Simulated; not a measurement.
This script makes the interaction energy of a dimer with the counterpoise correction of B₂H₄S, SMILES BSB with the program through its Python package.

Script `dimer_b2h4s.py`:
```python
"""Interaction energy of two B2H4S molecules, with the counterpoise correction."""

import dft as az

FIRST = [
    ("B", (-1.2311, -0.1638, -0.4656)),
    ("S", (-0.4127, -0.7088, 1.0834)),
    ("B", (1.1868, 0.0784, 0.5444)),
    ("H", (-1.2165, -0.7923, -1.4438)),
    ("H", (-1.8167, 0.9248, -0.5112)),
    ("H", (1.4674, 1.2051, 0.867)),
    ("H", (2.0225, -0.5435, -0.0744)),
]
SECOND = [
    ("B", (0.795, -2.1419, -3.5989)),
    ("S", (-0.9191, -2.4755, -3.036)),
    ("B", (-1.5855, -1.224, -4.2437)),
    ("H", (1.4589, -1.3034, -3.1426)),
    ("H", (1.2902, -2.8076, -4.5164)),
    ("H", (-1.9504, -1.5521, -5.3443)),
    ("H", (-1.746, -0.0645, -3.9311)),
]

def energy(atoms, ghosts=()):
    molecule = az.Crystal.molecule()
    for symbol, xyz in atoms:
        molecule = molecule.atom(symbol, xyz)
    calc = (
        molecule.calculation()
        .basis(gaussian="def2-SVP")
        .functional("PBE")
    )
    deck = calc.input()
    if ghosts:
        deck = deck.set(az.key.basis.gaussian.ghost_atoms, [{"symbol": s, "position_ang": list(xyz)} for s, xyz in ghosts])
    return az.Session.from_dict(deck).plan().execute().report["free_energy_ev"]

# ghost atoms carry the functions of the partner
both = energy(FIRST + SECOND)
alone = energy(FIRST) + energy(SECOND)
ghosted = energy(FIRST, SECOND) + energy(SECOND, FIRST)
print(f"dimer {both:.6f} eV")
print(f"interaction, uncorrected   {23.060548 * (both - alone):8.3f} kcal/mol")
print(f"interaction, counterpoise  {23.060548 * (both - ghosted):8.3f} kcal/mol")
print(f"basis-set superposition    {23.060548 * (alone - ghosted):8.3f} kcal/mol")
```

How large is the interaction at this pose, and how much of it is basis-set superposition?

Uncorrected it is 3.769 kcal/mol, with the counterpoise correction 4.980 kcal/mol; the difference, 1.211 kcal/mol, is the superposition error. In this basis both values are repulsive.

What the script printed:

```console
$ python dimer_b2h4s.py
dimer -24480.131755 eV
interaction, uncorrected      3.769 kcal/mol
interaction, counterpoise     4.980 kcal/mol
basis-set superposition       1.212 kcal/mol
```

Total energies depend on the basis set; only differences at equal settings carry meaning. The dimer is a generated trial pose of unrelaxed monomers, not a minimum, so the figure is no binding energy, and the basis set is small. This level lacks the dispersion part of the attraction (electrostatics and induction are there), which can decide the sign where the interaction is weak. Run time: 19 s on 1 thread of Arm Neoverse V1, on a shared host, peak memory 0.23 GiB.
